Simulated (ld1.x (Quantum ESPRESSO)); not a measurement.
**A PAW potential for promethium, from input to tests**

Task: generate the file, and judge it by its errors in other configurations, its logarithmic derivatives, its ghosts and its cutoff.

Method: ld1.x (Quantum ESPRESSO) 7.5, PBE, scalar-relativistic.

### Step 1. Starting point

The settings as typed:

* element: promethium (Pm, Z = 61)
* type: PAW
* frozen core: [Kr] 4d10
* valence charge: 15
* reference configuration: 4f5 5s2 5p6 5d1 6s1 6p0
* partial waves: 5s (bound): rcut 1.90, rcutus 2.05 bohr; 6s (bound): rcut 1.90, rcutus 2.05 bohr; 5p (bound): rcut 2.55, rcutus 3.25 bohr; 6p (bound, empty): rcut 2.55, rcutus 3.25 bohr; 5d (bound): rcut 3.80, rcutus 4.20 bohr; 5d channel at 3.15 Ry: rcut 3.80, rcutus 4.20 bohr; 4f (bound): rcut 1.00, rcutus 1.30 bohr; 4f channel at 2.3 Ry: rcut 1.00, rcutus 1.30 bohr
* local potential: all-electron potential smoothed inside 1.00 bohr (lloc = -1)
* core correction: Bessel-smoothed model core, default radius (core density twice the valence density)
* augmentation charge: BESSEL, radius 0.85 bohr

An earlier all-electron run gives the scale for the radii.

All-electron outer shells of the reference configuration (PBE, scalar-relativistic, ld1.x):

```
shell  level (eV)  outermost node (bohr)  outermost maximum (bohr)
   4p     -235.69                   0.31                      0.58
   4d     -121.73                   0.29                      0.60
   5s      -40.72                   0.70                      1.29
   5p      -21.60                   0.75                      1.48
   6s       -3.15                   1.74                      3.82
   5d       -1.20                   0.86                      2.29
   4f       -1.10                      –                      0.64
   6p       -1.04                   2.12                      5.28
```

### Step 2. The generation run

Contents of Pm.in:

```
 &input
   title='Pm', zed=61., rel=1, dft='PBE', iswitch=3,
   config='[Xe] 4f5 5d1 6s1 6p0',
   nld=4, rlderiv=4.55, eminld=-5.0, emaxld=5.0, deld=0.02
 /
 &inputp
   pseudotype=3, lpaw=.true., tm=.true., lloc=-1, rcloc=1.00,
   nlcc=.true., new_core_ps=.true.,
   which_augfun='BESSEL', rmatch_augfun=0.85,
   file_pseudopw='Pm.UPF', file_wfcaegen='ae.wfc', file_wfcncgen='nc.wfc', file_beta='beta', file_chi='chi', file_wfcusgen='us.wfc'
 /
8
5S  1  0   2.00   0.00  1.90  2.05  0.0
6S  2  0   1.00   0.00  1.90  2.05  0.0
5P  2  1   6.00   0.00  2.55  3.25  0.0
6P  3  1   0.00   0.00  2.55  3.25  0.0
5D  3  2   1.00   0.00  3.80  4.20  0.0
5D  3  2   0.00   3.15  3.80  4.20  0.0
4F  4  3   5.00   0.00  1.00  1.30  0.0
4F  4  3   0.00   2.30  1.00  1.30  0.0
 &test
   configts(1)='4f5 5s2 5p6 5d1 6s1 6p0'
 /
```

Run with:

```
$ ld1.x < Pm.in > Pm.out
```

Output in Pm.out (without the banner and most projector matrices):

```text
     Program LD1 v.7.5
     --------------------------- All-electron run ----------------------------

     Pm
     scalar relativistic calculation

     atomic number is 61.00
     dft =PBE   lsd =0 sic =0 latt =0  beta=0.20 tr2=1.0E-14
     Exchange-correlation= PBE
                           (   1   4   3   4   0   0   0)
     mesh =1259 r(mesh) = 100.89962 a.u. xmin = -7.00 dx = 0.01250
     1 Ry =  13.60569312 eV, c = 137.03599908

     n l     nl                  e(Ry)          e(Ha)          e(eV)
     1 0     1S 1( 2.00)     -3309.1691     -1654.5846    -45023.5399
     2 0     2S 1( 2.00)      -537.9630      -268.9815     -7319.3592
     2 1     2P 1( 6.00)      -480.3805      -240.1903     -6535.9097
     3 0     3S 1( 2.00)      -117.2566       -58.6283     -1595.3578
     3 1     3P 1( 6.00)       -99.1787       -49.5893     -1349.3949
     4 0     4S 1( 2.00)       -23.2549       -11.6274      -316.3990
     4 1     4P 1( 6.00)       -17.3231        -8.6615      -235.6924
     3 2     3D 1(10.00)       -74.4125       -37.2063     -1012.4341
     5 0     5S 1( 2.00)        -2.9931        -1.4966       -40.7237
     5 1     5P 1( 6.00)        -1.5876        -0.7938       -21.5999
     4 2     4D 1(10.00)        -8.9472        -4.4736      -121.7322
     4 3     4F 1( 5.00)        -0.0812        -0.0406        -1.1049
     5 2     5D 1( 1.00)        -0.0885        -0.0443        -1.2042
     6 0     6S 1( 1.00)        -0.2318        -0.1159        -3.1543
     6 1     6P 1( 0.00)        -0.0768        -0.0384        -1.0450

     final scf error:  3.1E-15 reached in  31 iterations

     Etot =  -20041.002962 Ry,  -10020.501481 Ha, -272671.736179 eV

     Ekin =   21377.128892 Ry,   10688.564446 Ha,  290850.655562 eV
     Encl =  -48735.600098 Ry,  -24367.800049 Ha, -663081.619098 eV
     Eh   =    7774.809655 Ry,    3887.404828 Ha,  105781.674257 eV
     Exc  =    -457.341412 Ry,    -228.670706 Ha,   -6222.446899 eV

     normalization and overlap integrals

     s(1S/1S) =  1.000000  <r> =   0.0232  <r2> =    0.0007  r(max) =   0.0148
     s(2S/2S) =  1.000000  <r> =   0.0990  <r2> =    0.0116  r(max) =   0.0843
     s(2P/2P) =  1.000000  <r> =   0.0871  <r2> =    0.0093  r(max) =   0.0673
     s(3S/3S) =  1.000000  <r> =   0.2605  <r2> =    0.0775  r(max) =   0.2379
     s(3P/3P) =  1.000000  <r> =   0.2588  <r2> =    0.0776  r(max) =   0.2350
     s(4S/4S) =  1.000000  <r> =   0.5928  <r2> =    0.3965  r(max) =   0.5497
     s(4P/4P) =  1.000000  <r> =   0.6277  <r2> =    0.4480  r(max) =   0.5779
     s(3D/3D) =  1.000000  <r> =   0.2362  <r2> =    0.0657  r(max) =   0.1924
     s(5S/5S) =  1.000000  <r> =   1.4429  <r2> =    2.3445  r(max) =   1.2861
     s(5P/5P) =  1.000000  <r> =   1.7022  <r2> =    3.3011  r(max) =   1.4757
     s(4D/4D) =  1.000000  <r> =   0.6880  <r2> =    0.5494  r(max) =   0.6000
     s(4F/4F) =  1.000004  <r> =   1.0875  <r2> =    1.7407  r(max) =   0.6387
     s(5D/5D) =  1.000000  <r> =   3.6986  <r2> =   17.6978  r(max) =   2.2856
     s(6S/6S) =  1.000000  <r> =   4.5397  <r2> =   23.5350  r(max) =   3.8157
     s(6P/6P) =  1.000000  <r> =   6.5752  <r2> =   50.0432  r(max) =   5.2811

     ------------------------ End of All-electron run ------------------------

     --------------------- Generating PAW atomic setup --------------------

      Generating local potential from pseudized AE potential:
      Matching radius rcloc =   1.0000

      Local pseudo, rcloc= 0.989 Estimated cut-off energy=    25.34 Ry

      Computing core charge for nlcc:

       r > 0.95 : true rho core
      Core charge pseudized with two Bessel functions
      Integrated core pseudo-charge :  24.16
      Wfc-us  5S rcutus= 2.042  Estimated cut-off energy=    12.76 Ry
      Wfc-us  6S rcutus= 2.042  Estimated cut-off energy=    24.34 Ry
      Wfc-us  5P rcutus= 3.284  Estimated cut-off energy=     8.17 Ry
      Wfc-us  6P rcutus= 3.284  Estimated cut-off energy=    15.32 Ry
      Wfc-us  5D rcutus= 4.217  Estimated cut-off energy=     6.45 Ry
      Wfc-us  5D rcutus= 4.217  Estimated cut-off energy=    11.09 Ry
      Wfc-us  4F rcutus= 1.302  Estimated cut-off energy=    92.73 Ry
      Wfc-us  4F rcutus= 1.302  Estimated cut-off energy=   143.58 Ry

     Required augmentation: BESSEL   radius:    0.850000
     Suggested rho cutoff for augmentation: 213.28 Ry

     Estimated PAW energy = -568.743043 Ryd

     The PAW screened D coefficients
    21.72932     7.16466     0.00000     0.00000     0.00000     0.00000
     0.00000     0.00000
     7.16466     2.38545     0.00000     0.00000     0.00000     0.00000
     0.00000     0.00000
     0.00000     0.00000    -0.23236     1.39849     0.00000     0.00000
     0.00000     0.00000
     0.00000     0.00000     1.39849     1.69795     0.00000     0.00000
     0.00000     0.00000
     0.00000     0.00000     0.00000     0.00000    -0.05024     0.06835
     0.00000     0.00000
     0.00000     0.00000     0.00000     0.00000     0.06835     0.43703
     0.00000     0.00000
     0.00000     0.00000     0.00000     0.00000     0.00000     0.00000
    -1.38962    -0.68449
     0.00000     0.00000     0.00000     0.00000     0.00000     0.00000
    -0.68449    -0.69091

     The PAW descreened D coefficients (US)
   -16.45473    -4.96969     0.00000     0.00000     0.00000     0.00000
     0.00000     0.00000
    -4.96969    -1.56475     0.00000     0.00000     0.00000     0.00000
     0.00000     0.00000
     0.00000     0.00000    27.83219    -9.06415     0.00000     0.00000
     0.00000     0.00000
     0.00000     0.00000    -9.06415   -13.22903     0.00000     0.00000
     0.00000     0.00000
     0.00000     0.00000     0.00000     0.00000    14.55101     7.64804
     0.00000     0.00000
     0.00000     0.00000     0.00000     0.00000     7.64804     4.33899
     0.00000     0.00000
     0.00000     0.00000     0.00000     0.00000     0.00000     0.00000
    20.14337    12.02830
     0.00000     0.00000     0.00000     0.00000     0.00000     0.00000
    12.02830     7.00214

     ------------------- End of pseudopotential generation -------------------

     [... the all-electron block is printed once more ...]


     Computing logarithmic derivative in   4.57403
     Computing logarithmic derivative in   4.57403
     Computing the partial wave expansion
     R is outside the sphere for l=    0 j= 0.00
     R is outside the sphere for l=    0 j= 0.00
     R is outside the sphere for l=    1 j= 0.00
     R is outside the sphere for l=    1 j= 0.00
     R is outside the sphere for l=    2 j= 0.00
     R is outside the sphere for l=    2 j= 0.00
     R is outside the sphere for l=    3 j= 0.00
     R is outside the sphere for l=    3 j= 0.00

     ---------------------- Testing the pseudopotential ----------------------

     Pm
     scalar relativistic calculation

     atomic number is 61.00   valence charge is 15.00
     dft = SLA  PW   PBX  PBC   lsd =0 sic =0 latt =0  beta=0.20 tr2=1.0E-14
     mesh =1259 r(mesh) = 100.89962 xmin = -7.00 dx = 0.01250

     n l     nl             e AE (Ry)        e PS (Ry)    De AE-PS (Ry)
     4 3     4F   1( 5.00)       -0.08121       -0.08151        0.00030
     1 0     5S   1( 2.00)       -2.99314       -2.99337        0.00024
     2 1     5P   1( 6.00)       -1.58756       -1.58777        0.00021
     3 2     5D   1( 1.00)       -0.08851       -0.08862        0.00011
     2 0     6S   1( 1.00)       -0.23184       -0.23193        0.00009
     3 1     6P   1( 0.00)       -0.07681       -0.07689        0.00008

     eps = 6.4E-15  iter = 19

     Etot =  -20041.002962 Ry,  -10020.501481 Ha, -272671.736179 eV
     Etotps =  -568.742998 Ry,    -284.371499 Ha,   -7738.142699 eV

     Ekin =     265.197351 Ry,     132.598676 Ha,    3608.193779 eV
     Encl =    -501.202683 Ry,    -250.601342 Ha,   -6819.209904 eV
     Ehrt =     124.603160 Ry,      62.301580 Ha,    1695.312364 eV
     Ecxc =    -457.340827 Ry,    -228.670413 Ha,   -6222.438938 eV
     (Ecc =     -78.791436 Ry,     -39.395718 Ha,   -1072.012105 eV)

     ---------------------- End of pseudopotential test ----------------------
```

Run time: 2.8 s. Hardware: 1 thread of Intel Xeon Platinum 8488C, shared host. This counts the later configuration tests of the new file too.

All-electron and pseudo partial waves u(r) = r·R(r), from the program's wave files:

```
r (bohr)   4f AE   4f PS    6p AE    6p PS
   0.210  0.3202  0.0116   0.0586   0.0361
   0.420  0.8300  0.1414  -0.0818   0.1347
   0.630  0.9771  0.4486  -0.0560   0.2697
   0.840  0.9125  0.7295   0.0529   0.4057
   1.050  0.7890  0.7738   0.1334   0.5079
   1.260  0.6653  0.6654   0.1633   0.5513
   1.470  0.5568  0.5568   0.1519   0.5263
   1.680  0.4656  0.4656   0.1141   0.4405
   1.890  0.3905  0.3905   0.0620   0.3138
   2.100  0.3291  0.3291   0.0042   0.1724
   2.310  0.2791  0.2791  -0.0541   0.0398
   2.520  0.2384  0.2384  -0.1098  -0.0687
   2.730  0.2050  0.2050  -0.1613  -0.1490
   2.940  0.1776  0.1776  -0.2080  -0.2062
   3.150  0.1549  0.1549  -0.2495  -0.2495
   3.360  0.1360  0.1360  -0.2860  -0.2860
   3.570  0.1202  0.1202  -0.3176  -0.3176
   3.780  0.1068  0.1068  -0.3447  -0.3447
   3.990  0.0954  0.0954  -0.3674  -0.3674
   4.200  0.0856  0.0856  -0.3860  -0.3860
   4.410  0.0771  0.0771  -0.4006  -0.4006
   4.620  0.0696  0.0696  -0.4116  -0.4116
   4.830  0.0630  0.0630  -0.4193  -0.4193
   5.040  0.0572  0.0572  -0.4239  -0.4239
   5.250  0.0520  0.0520  -0.4258  -0.4258
   5.460  0.0474  0.0474  -0.4253  -0.4253
```

### Step 3. Configuration tests

Contents of Pm.test.in:

```
 &input
   title='Pm', zed=61., rel=1, dft='PBE', iswitch=2,
   config='[Xe] 4f5 5d1 6s1 6p0'
 /
 &test
   file_pseudo='Pm.UPF', nconf=8,
   configts(1)='4f5 5s2 5p6 5d1 6s1 6p0',
   configts(2)='4f5 5s2 5p6 5d0 6s2 6p0',
   configts(3)='4f5 5s2 5p6 5d0 6s1 6p0',
   configts(4)='4f5 5s2 5p6 5d0 6s0 6p0',
   configts(5)='4f4 5s2 5p6 5d0 6s0 6p0',
   configts(6)='4f3 5s2 5p6 5d0 6s0 6p0',
   configts(7)='4f5 5s1 5p6 5d0 6s2 6p0',
   configts(8)='4f5 5s2 5p5 5d0 6s2 6p0'
 /
```

Run with:

```
$ ld1.x < Pm.test.in > Pm.test.out
```

Pm.test.out, the pseudopotential blocks:

```text
     ---------------------- Testing the pseudopotential ----------------------

     Pm
     scalar relativistic calculation

     atomic number is 61.00   valence charge is 15.00
     dft =SLA  PW   PBX  PBC   lsd =0 sic =0 latt =0  beta=0.20 tr2=1.0E-14
     mesh =1259 r(mesh) = 100.89962 xmin = -7.00 dx = 0.01250

     n l     nl             e AE (Ry)        e PS (Ry)    De AE-PS (Ry)
     4 3     4F   1( 5.00)       -0.08121       -0.08151        0.00030
     1 0     5S   1( 2.00)       -2.99314       -2.99337        0.00024
     2 1     5P   1( 6.00)       -1.58756       -1.58777        0.00021
     3 2     5D   1( 1.00)       -0.08851       -0.08862        0.00011
     2 0     6S   1( 1.00)       -0.23184       -0.23193        0.00009
     3 1     6P   1( 0.00)       -0.07681       -0.07689        0.00008

     eps = 6.5E-15  iter = 19

     Etot =  -20041.002962 Ry,  -10020.501481 Ha, -272671.736178 eV
     Etotps =  -568.742998 Ry,    -284.371499 Ha,   -7738.142699 eV

     Ekin =     265.197351 Ry,     132.598676 Ha,    3608.193779 eV
     Encl =    -501.202683 Ry,    -250.601342 Ha,   -6819.209904 eV
     Ehrt =     124.603160 Ry,      62.301580 Ha,    1695.312364 eV
     Ecxc =    -457.340827 Ry,    -228.670413 Ha,   -6222.438938 eV
     (Ecc =     -78.791436 Ry,     -39.395718 Ha,   -1072.012105 eV)

     ---------------------- End of pseudopotential test ----------------------
```

7 tests gave no usable energy difference (4f5 5s2 5p6 5d0 6s2 6p0; 4f5 5s2 5p6 5d0 6s1 6p0; 4f5 5s2 5p6 5d0 6s0 6p0; 4f4 5s2 5p6 5d0 6s0 6p0; others); the test run stopped with "negative rho".

### Step 4. Does it scatter like the atom?

Taken from the files of the generation run. The phase is arctan(r·u′/u) with u = r·R, unwrapped, with energies in Ry. A pole is an energy at which the radial function vanishes at the test radius. The pseudo phase is shifted by a multiple of π to meet the all-electron one at the reference energy. Levels narrower than the energy grid can be missing from the poles. Left out: s, p, where the overlap operator is not positive , so their phases aren't trusted. The last column is the largest difference on the grid between −1 and +1 Ry.

```tsv
channel	radius (bohr)	reference (Ry)	poles AE	poles PS	window around the reference with phases within 0.05 rad (Ry)	largest difference near zero (rad)
d	4.57	-0.09	0.09, 1.99	0.02, 0.43, 2.19	-0.1 to 0.0	2.824
f	4.57	-0.08	-0.07, 1.48, 3.80	-0.07, 1.48, 3.80	the whole range	0.001
```

Phases (rad) along the scan:

| E (Ry) | d AE | d PS | f AE | f PS |
| --- | --- | --- | --- | --- |
| -5.00 | 1.473 | 1.473 | 1.476 | 1.476 |
| -4.48 | 1.467 | 1.467 | 1.471 | 1.471 |
| -3.96 | 1.460 | 1.460 | 1.465 | 1.465 |
| -3.44 | 1.452 | 1.452 | 1.458 | 1.458 |
| -2.92 | 1.442 | 1.442 | 1.449 | 1.449 |
| -2.40 | 1.428 | 1.428 | 1.438 | 1.438 |
| -1.88 | 1.409 | 1.408 | 1.423 | 1.423 |
| -1.36 | 1.379 | 1.377 | 1.401 | 1.401 |
| -0.84 | 1.321 | 1.313 | 1.367 | 1.367 |
| -0.32 | 1.067 | 1.020 | 1.298 | 1.298 |
| 0.20 | -1.695 | -4.327 | -1.991 | -1.991 |
| 0.72 | -2.383 | -4.855 | -3.574 | -3.575 |
| 1.24 | -4.435 | -5.501 | -4.613 | -4.613 |
| 1.76 | -4.666 | -7.687 | -4.801 | -4.801 |
| 2.28 | -4.764 | -7.876 | -5.160 | -5.160 |
| 2.80 | -4.880 | -8.014 | -7.539 | -7.539 |
| 3.32 | -5.487 | -8.612 | -7.780 | -7.780 |
| 3.84 | -7.582 | -10.678 | -7.859 | -7.859 |
| 4.36 | -7.763 | -10.878 | -7.927 | -7.927 |
| 4.88 | -7.826 | -10.944 | -8.060 | -8.060 |

### Step 5. Cutoff and ghost test in a Bessel basis

A separate test, outside the generator: the pseudo-atom's Hamiltonian at the reference potential is diagonalised in spherical Bessel functions j_l(qr) that vanish at 20 bohr, with q² up to the cutoff.

No cutoffs are read. The overlap operator is not positive in s, p (lowest eigenvalue -1.546), so the test is not defined there. The ghost test is not conclusive.

### Step 6. What came out

```
                                                quantity                        value
                                                 cutoffs               not determined
                                            bound ghosts               not determined
                                     configuration tests  no usable energy difference
largest phase difference near zero energy, channels read                    2.824 rad
         lowest eigenvalue of the overlap (Bessel basis)                   -1.546 (p)
```

What this shows: The overlap operator is not positive definite in s, p, so a plane-wave run would break down once the basis is large enough. The test run broke off, so later configurations gave nothing; no test gave an energy difference. No cutoffs are read. Ghosts could not be judged. Near zero energy the largest phase difference among the channels read is 2.82 rad, in the d channel. A step near π is an extra or missing state, not a misfit of shape. All of this concerns the isolated atom, not yet a solid.
